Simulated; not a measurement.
# BF (SMILES [B]F) at wB97X/def2-TZVPPD

Aim: the electronic atomisation energy of BF at wB97X/def2-TZVPPD, from 3 runs. 

The results are computed with an electronic-structure code.

39 further runs of the same task are left out: 1 that didn't finish, 38 set aside as unsound or not needed.

## 1. The molecule

BF has 2 atoms, charge 0, and is taken as a singlet. SMILES: `[B]F`. Geometry: relaxed at PBE0-D4/def2-TZVP.

Bond lengths: B1–F2 1.263 Å.

## 2. The energy at wB97X/def2-TZVPPD

The input, job.yaml:

```yaml
basis:
  gaussian: {orbitals: def2-TZVPPD.json}
crystal:
  periodic: [false, false, false]
  atoms:
    - {symbol: B, position_ang: [0.000000, -0.000000, -0.009350]}
    - {symbol: F, position_ang: [-0.000000, 0.000000, 1.253740]}
hamiltonian: {xc: {name: wB97X}}
accuracy: high
output: {orbitals: {seedname: orbitals}}
```

The basis set def2-TZVPPD is read from a file made from the Basis Set Exchange's data (not shown).

On the command line:

```
dft run job.yaml --threads 1 --pin off --max-ram 3480MiB --events-out events.jsonl --progress --plain --runs-dir runs
```

Standard output:

```text
Warning: RAYON_NUM_THREADS=1 ignored (pool sized by the plan → 1); use --threads N
Functional definition: wB97X
  name "wB97X"
  parameter omega = 0.3/bohr
  parameter cx = 0.157706
  parameter cx1 = 0.726479
  parameter cx2 = 1.04760
  parameter cx3 = -5.70635
  parameter cx4 = 13.2794
  parameter css1 = -4.33879
  parameter css2 = 18.2308
  parameter css3 = -31.7430
  parameter css4 = 17.2901
  parameter cos1 = 2.37031
  parameter cos2 = -11.3995
  parameter cos3 = 6.58405
  parameter cos4 = -3.78132
  exchange = spin_sum(e_x_unif_sr(omega)*poly(b97_u_x, 1 - cx, cx1, cx2, cx3, cx4)) + cx*exact_x_sr(omega)
      + exact_x_lr(omega)
  correlation = spin_sum(e_c_pw_same_spin*poly(b97_u_same, 1, css1, css2, css3, css4))
      + integral(e_c_pw_opposite_spin*poly(b97_u_opposite, 1, cos1, cos2, cos3, cos4))
1035 factors; integrals over basis functions are off by at most 3.7e-9 eV
241 factors; integrals over basis functions are off by at most 1.4e-9 eV
mean field evaluation 1: about -3391.7159 eV, gradient 2.8e1 eV
mean field evaluation 2: about -3391.3234 eV, gradient 3.6e1 eV
mean field evaluation 4: about -3392.8864 eV, gradient 9.9e-1 eV
mean field evaluation 8: about -3392.8908 eV, gradient 1.3e-2 eV
mean field evaluation 16: about -3392.8908 eV, gradient 1.5e-6 eV
mean field -3392.89084630 eV, -124.6864388175 hartree, gradient 3.2e-8 eV, S^2 0.000000; 0 other end points of the search recorded, 0 dependent functions left out
reference -3392.89084373 eV, -124.6864387231 hartree; 7, 7 occupied and 70, 70 virtual orbitals, 1035 factors
Total energy: -3392.89084373 eV, -124.6864387231 hartree
```

Run time: 5.7 s. Hardware: 1 thread of Arm Neoverse V1, shared host; peak memory 0.2 GiB.

## 3. The B atom, same level

The input, job.yaml:

```yaml
crystal:
  periodic: [false, false, false]
  atoms:
    - symbol: B
      position_ang: [0.000000, 0.000000, 0.000000]
basis:
  gaussian:
    orbitals: def2-TZVPPD.json
magnetization:
  spin_polarized: true
  initial_magnetization: 1
hamiltonian:
  xc: {name: wB97X}
accuracy: high
```

The basis set def2-TZVPPD is read from a file made from the Basis Set Exchange's data (not shown).

On the command line:

```
dft run job.yaml --threads 1 --pin off --max-ram 3480MiB --events-out events.jsonl --progress --plain --runs-dir runs
```

Standard output (excerpt; [...] marks lines left out):

```text
Warning: RAYON_NUM_THREADS=1 ignored (pool sized by the plan → 1); use --threads N
[... 2 set-up lines as earlier in the session ...]
[...]
      + exact_x_lr(omega)
[...]
      + integral(e_c_pw_opposite_spin*poly(b97_u_opposite, 1, cos1, cos2, cos3, cos4))
368 factors; integrals over basis functions are off by at most 2.4e-9 eV
158 factors; integrals over basis functions are off by at most 1.1e-9 eV
[...]
mean field -670.80436457 eV, -24.6516057103 hartree, gradient 3.0e-9 eV, S^2 0.753973; 0 other end points of the search recorded, 0 dependent functions left out
reference -670.80436428 eV, -24.6516056996 hartree; 3, 2 occupied and 34, 35 virtual orbitals, 368 factors
Total energy: -670.80436428 eV, -24.6516056996 hartree
```

It took 2.8 s on 1 thread of Arm Neoverse V1, shared host; peak memory 0.16 GiB.

## 4. The F atom, same level

The input, job.yaml:

```yaml
basis:
  gaussian: {orbitals: def2-TZVPPD.json}
crystal:
  periodic: [false, false, false]
  atoms:
    - symbol: F
      position_ang: [0.000000, 0.000000, 0.000000]
magnetization: {spin_polarized: true, initial_magnetization: 1}
hamiltonian: {xc: {name: wB97X}}
accuracy: high
```

The basis set def2-TZVPPD is read from a file made from the Basis Set Exchange's data (not shown).

Run the same way, it converges to -99.74788 Eh (log not shown).

## 5. Summary of results

At wB97X/def2-TZVPPD:

| quantity | value |
| --- | --- |
| molecule: total energy | -124.68644 Eh |
| molecule: HOMO energy | -10.53 eV |
| molecule: LUMO energy | 1.20 eV |
| molecule: HOMO–LUMO gap | 11.73 eV |
| B atom: total energy | -24.65161 Eh |
| B atom: ⟨S²⟩ | 0.754 |
| F atom: total energy | -99.74788 Eh |
| F atom: ⟨S²⟩ | 0.752 |
| electronic atomisation energy | 7.808 eV |

Taking the molecule apart into free atoms costs 7.81 eV (180 kcal/mol), before zero-point energy and without spin-orbit coupling.
